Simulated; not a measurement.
# Rb2BiAuBr6: the cost of one run

Method: DFT PBE, scalar-relativistic, plane waves, PAW.

**1. Starting point**

It takes space group Fm-3m (No. 225, cubic). Conventional cell: a = 11.394 Å, b = 11.394 Å, c = 11.394 Å, α = 90.00°, β = 90.00°, γ = 90.00°. Rb (site symmetry -43m) has 12 Br at 4.03 Å as nearest neighbours. Bi (site symmetry m-3m) is surrounded by 6 Br at 2.88 Å. Au (site symmetry m-3m) has 6 Br at 2.82 Å as nearest neighbours. Around Br (site symmetry 4mm) lie 1 Au at 2.82 Å and 1 Bi at 2.88 Å and 4 Rb at 4.03 Å.

Coordinates:

```cif
data_structure
_symmetry_space_group_name_H-M 'P 1'
_symmetry_Int_Tables_number 1
_cell_length_a 8.0567
_cell_length_b 8.0567
_cell_length_c 8.0567
_cell_angle_alpha 60.000
_cell_angle_beta 60.000
_cell_angle_gamma 60.000
_cell_volume 369.79
loop_
_atom_site_label
_atom_site_type_symbol
_atom_site_fract_x
_atom_site_fract_y
_atom_site_fract_z
_atom_site_occupancy
Rb1 Rb 0.75000 0.75000 0.75000 1
Rb2 Rb 0.25000 0.25000 0.25000 1
Bi1 Bi 0.00000 0.00000 0.00000 1
Au1 Au 0.50000 0.50000 0.50000 1
Br1 Br 0.74714 0.25286 0.25286 1
Br2 Br 0.25286 0.25286 0.74714 1
Br3 Br 0.25286 0.74714 0.74714 1
Br4 Br 0.25286 0.74714 0.25286 1
Br5 Br 0.74714 0.25286 0.74714 1
Br6 Br 0.74714 0.74714 0.25286 1
```

Source of the structure: the Materials Project (structure only).

(A quick probe on a coarse mesh, which set the mesh and smearing, is not shown.)

**3. The relaxation**

Input file input.yaml:

```yaml
crystal:
  lattice:
    - [0.0, 5.696932, 5.696932]
    - [5.696932, 0.0, 5.696932]
    - [5.696932, 5.696932, 0.0]
  atoms:
    - { symbol: Rb, position: [0.75, 0.75, 0.75] }
    - { symbol: Rb, position: [0.25, 0.25, 0.25] }
    - { symbol: Bi, position: [0.0, 0.0, 0.0] }
    - { symbol: Au, position: [0.5, 0.5, 0.5] }
    - { symbol: Br, position: [0.747136, 0.252864, 0.252864] }
    - { symbol: Br, position: [0.252864, 0.252864, 0.747136] }
    - { symbol: Br, position: [0.252864, 0.747136, 0.747136] }
    - { symbol: Br, position: [0.252864, 0.747136, 0.252864] }
    - { symbol: Br, position: [0.747136, 0.252864, 0.747136] }
    - { symbol: Br, position: [0.747136, 0.747136, 0.252864] }
basis:
  ecutwfc: 420
kpoints:
  mp_grid: { grid: [6, 6, 6] }
hamiltonian:
  xc: pbe
scf:
  occupations: { method: gaussian, width: 0.01 }
output:
  forces: true
  stress: true
  eigenvalues: true
relax:
  adjacent_minimum: "off"
  f_tol: 0.005
  max_steps: 80
  cell: { stress_tol: 0.05 }
```

Run with:

```console
$ dft run input.yaml --threads 2 --pin off --max-ram 5120MiB --backend cpu --events-out ev --progress --plain --runs-dir out
```

What time and memory should one allow on 2 threads of Arm Neoverse V1, shared host?

About 42 s, with a peak of 0.78 GiB.
